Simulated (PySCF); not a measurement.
# [Bi2]+: forces at shaken geometries

How stiff is [Bi2]+? Its atoms are displaced at random by several amounts. It is a constructed species; whether it can be made isn't addressed.

Computed with PySCF 2.14.0. Level: B3LYP, Bi def2-SVP with ECP60; scalar-relativistic core potentials, no spin–orbit coupling.

2 further runs of the same task are left out: 2 for a known fault of the program. Runs told in other sessions of the task aren't counted.

## 1. The system as given

2 atoms, charge 1, spin multiplicity 2.

Bond lengths: Bi1–Bi2 2.767 Å.

Coordinates:

```xyz
2
Bi2
Bi    0.0000    0.0000    1.3836
Bi    0.0000    0.0000   -1.3836
```

An earlier session relaxed this geometry at B3LYP, Bi def2-SVP with ECP60 (doublet, point group D∞h).

Its energy there is -429.159451 Eh.

## 2. Atoms moved at random, σ = 0.03 Å

Input file run.py (the lines that set the calculation):

```python
mol = gto.M(atom='''
Bi     0.00331    -0.00917     1.41278
Bi    -0.00331     0.00917    -1.41278''',
    basis={'Bi': 'def2-SVP'},
    ecp={'Bi': 'def2-SVP'},
    charge=1, spin=1)
mf = dft.UKS(mol, xc='B3LYP')
mf.grids.atom_grid = (50, 194)
mf = mf.density_fit()  # fitting sets: Bi def2-universal-JKFIT
mf.conv_tol = 1e-08; mf.max_cycle = 55
mf.kernel(dm0)  # dm0: the density of the relaxed state
```

Command:

```bash
$ OMP_NUM_THREADS=2 python run.py
```

Output:

```text
init E= -429.14240491749
  HOMO = -0.415879379823  LUMO = -0.373840502343  gap/eV = 1.14394
cycle= 1 E= -429.158602315771  delta_E= -0.0162  |g|= 0.0128  |ddm|= 0.049
  HOMO = -0.405899095053  LUMO = -0.363600778385  gap/eV = 1.15100
cycle= 2 E= -429.158665242087  delta_E= -6.29e-05  |g|= 0.0101  |ddm|= 0.0416
  HOMO = -0.407955221282  LUMO = -0.365644151994  gap/eV = 1.15134
cycle= 3 E= -429.158732732092  delta_E= -6.75e-05  |g|= 0.0036  |ddm|= 0.0198
  HOMO = -0.407985312972  LUMO = -0.365673435985  gap/eV = 1.15136
cycle= 4 E= -429.158744110875  delta_E= -1.14e-05  |g|= 0.00146  |ddm|= 0.00799
  HOMO = -0.408015410659  LUMO = -0.365702863844  gap/eV = 1.15138
cycle= 5 E= -429.158746338444  delta_E= -2.23e-06  |g|= 5.43e-05  |ddm|= 0.00236
  HOMO = -0.408037761435  LUMO = -0.365725206994  gap/eV = 1.15138
cycle= 6 E= -429.158746342507  delta_E= -4.06e-09  |g|= 1.31e-05  |ddm|= 0.000209
  HOMO = -0.408034195864  LUMO = -0.365721612965  gap/eV = 1.15138
Extra cycle  E= -429.158746343158  delta_E= -6.51e-10  |g|= 7.32e-06  |ddm|= 7.46e-05
converged SCF energy = -429.158746343158  <S^2> = 0.75061926  2S+1 = 2.0006192
```

Run time: 1.7 s. Hardware: 2 threads of Intel Xeon Platinum 8259CL at 2.50GHz (Skylake/Cascade Lake), shared host.

It gives: E = -429.158746 Eh (+0.019 eV from the relaxed state), HOMO -11.10 eV, LUMO -9.95 eV (over both spins), ⟨S²⟩ = 0.751, Mulliken charge on Bi1 +0.50 e, largest force component 0.626 eV/Å. 

```tsv
atom	Fx	Fy	Fz (eV/Å)
Bi1	-0.002	0.006	-0.626
Bi2	0.002	-0.006	0.626
```

## 3. Atoms moved at random, σ = 0.03 Å

Edit run.py (the lines that set the calculation) of step 2 so:

```diff
@@ -1,4 +1,4 @@
 mol = gto.M(atom='''
-Bi     0.00331    -0.00917     1.41278
-Bi    -0.00331     0.00917    -1.41278''',
+Bi     0.02407    -0.01604     1.40813
+Bi    -0.02407     0.01604    -1.40813''',
     basis={'Bi': 'def2-SVP'},
```

Command:

```bash
$ OMP_NUM_THREADS=2 python run.py
```

Output:

```text
init E= -429.144683735322
  HOMO = -0.41538652467  LUMO = -0.373268837197  gap/eV = 1.14608
cycle= 1 E= -429.158815607375  delta_E= -0.0141  |g|= 0.0111  |ddm|= 0.051
  HOMO = -0.406719769487  LUMO = -0.364376973092  gap/eV = 1.15221
cycle= 2 E= -429.158866297448  delta_E= -5.07e-05  |g|= 0.00875  |ddm|= 0.0365
  HOMO = -0.408507647307  LUMO = -0.366153970899  gap/eV = 1.15250
cycle= 3 E= -429.158914961853  delta_E= -4.87e-05  |g|= 0.00347  |ddm|= 0.0176
  HOMO = -0.408536911863  LUMO = -0.366182459631  gap/eV = 1.15252
cycle= 4 E= -429.158925878112  delta_E= -1.09e-05  |g|= 0.00133  |ddm|= 0.0076
  HOMO = -0.408563038364  LUMO = -0.366207930623  gap/eV = 1.15254
cycle= 5 E= -429.158927764548  delta_E= -1.89e-06  |g|= 8.39e-05  |ddm|= 0.00224
  HOMO = -0.408583526381  LUMO = -0.366228416794  gap/eV = 1.15254
cycle= 6 E= -429.158927789014  delta_E= -2.45e-08  |g|= 2.7e-05  |ddm|= 0.000481
  HOMO = -0.408576401984  LUMO = -0.366221258935  gap/eV = 1.15254
cycle= 7 E= -429.158927793245  delta_E= -4.23e-09  |g|= 9.47e-06  |ddm|= 0.000211
  HOMO = -0.4085773508  LUMO = -0.366222218191  gap/eV = 1.15254
Extra cycle  E= -429.158927793902  delta_E= -6.56e-10  |g|= 5.29e-06  |ddm|= 7.25e-05
converged SCF energy = -429.158927793902  <S^2> = 0.75062045  2S+1 = 2.0006203
```

Run time: 1.7 s. Hardware: 2 threads of Intel Xeon Platinum 8259CL at 2.50GHz (Skylake/Cascade Lake), shared host.

It gives: E = -429.158928 Eh (+0.014 eV from the relaxed state), HOMO -11.12 eV, LUMO -9.97 eV (over both spins), ⟨S²⟩ = 0.751, Mulliken charge on Bi1 +0.50 e, largest force component 0.540 eV/Å. 

```tsv
atom	Fx	Fy	Fz (eV/Å)
Bi1	-0.015	0.010	-0.540
Bi2	0.015	-0.010	0.540
```

## 4. Atoms moved at random, σ = 0.06 Å

Edit run.py (the lines that set the calculation) of step 3 so:

```diff
@@ -1,4 +1,4 @@
 mol = gto.M(atom='''
-Bi     0.02407    -0.01604     1.40813
-Bi    -0.02407     0.01604    -1.40813''',
+Bi     0.03786    -0.08502     1.32889
+Bi    -0.03786     0.08502    -1.32889''',
     basis={'Bi': 'def2-SVP'},
```

Command:

```bash
$ OMP_NUM_THREADS=2 python run.py
```

Output:

```text
init E= -429.185477717473
  HOMO = -0.407125205229  LUMO = -0.363545434789  gap/eV = 1.18587
cycle= 1 E= -429.156285645733  delta_E= 0.0292  |g|= 0.0206  |ddm|= 0.136
  HOMO = -0.422378655143  LUMO = -0.379237296394  gap/eV = 1.17394
cycle= 2 E= -429.156507919167  delta_E= -0.000222  |g|= 0.0153  |ddm|= 0.0672
  HOMO = -0.41894743705  LUMO = -0.375818227052  gap/eV = 1.17361
cycle= 3 E= -429.156687187003  delta_E= -0.000179  |g|= 0.0022  |ddm|= 0.0292
  HOMO = -0.418933310352  LUMO = -0.375803360091  gap/eV = 1.17363
cycle= 4 E= -429.15667702449  delta_E= 1.02e-05  |g|= 0.00385  |ddm|= 0.00984
  HOMO = -0.418926692855  LUMO = -0.375795225956  gap/eV = 1.17367
cycle= 5 E= -429.156692510065  delta_E= -1.55e-05  |g|= 0.000349  |ddm|= 0.00684
  HOMO = -0.418887883675  LUMO = -0.375755001906  gap/eV = 1.17371
cycle= 6 E= -429.156692761795  delta_E= -2.52e-07  |g|= 6.48e-05  |ddm|= 0.00143
  HOMO = -0.418905290405  LUMO = -0.375772630088  gap/eV = 1.17370
cycle= 7 E= -429.156692789488  delta_E= -2.77e-08  |g|= 2.28e-05  |ddm|= 0.000565
  HOMO = -0.418902168009  LUMO = -0.375769558603  gap/eV = 1.17370
cycle= 8 E= -429.156692794461  delta_E= -4.97e-09  |g|= 4.62e-06  |ddm|= 0.00032
  HOMO = -0.418902276134  LUMO = -0.375769641999  gap/eV = 1.17370
Extra cycle  E= -429.156692794894  delta_E= -4.34e-10  |g|= 4.02e-06  |ddm|= 6.69e-05
converged SCF energy = -429.156692794894  <S^2> = 0.75064281  2S+1 = 2.0006427
```

Wall time 1.8 s (2 threads of Intel Xeon Platinum 8259CL at 2.50GHz (Skylake/Cascade Lake), shared host).

It gives: E = -429.156693 Eh (+0.075 eV from the relaxed state), HOMO -11.40 eV, LUMO -10.23 eV (over both spins), ⟨S²⟩ = 0.751, Mulliken charge on Bi1 +0.50 e, largest force component 1.496 eV/Å. 

```tsv
atom	Fx	Fy	Fz (eV/Å)
Bi1	0.030	-0.080	1.496
Bi2	-0.030	0.080	-1.496
```

## 5. Results

| σ (Å) | energy rise (eV) | harmonic estimate −½ F·u (eV) | largest force component (eV/Å) |
| --- | --- | --- | --- |
| 0.03 | 0.019 | 0.018 | 0.63 |
| 0.03 | 0.014 | 0.014 | 0.54 |
| 0.06 | 0.075 | 0.074 | 1.50 |

Every displacement raises the energy. For a harmonic well the rise equals −½ F·u; the two differ by at most 4 % here (a move with σ = 0.03 Å), from anharmonicity, the grid and the small forces left at the relaxed point. These are double-zeta-type bases without diffuse functions. Spin–orbit coupling is left out for this open shell, where it can reorder the states. Open shells may have lower solutions than the one found.
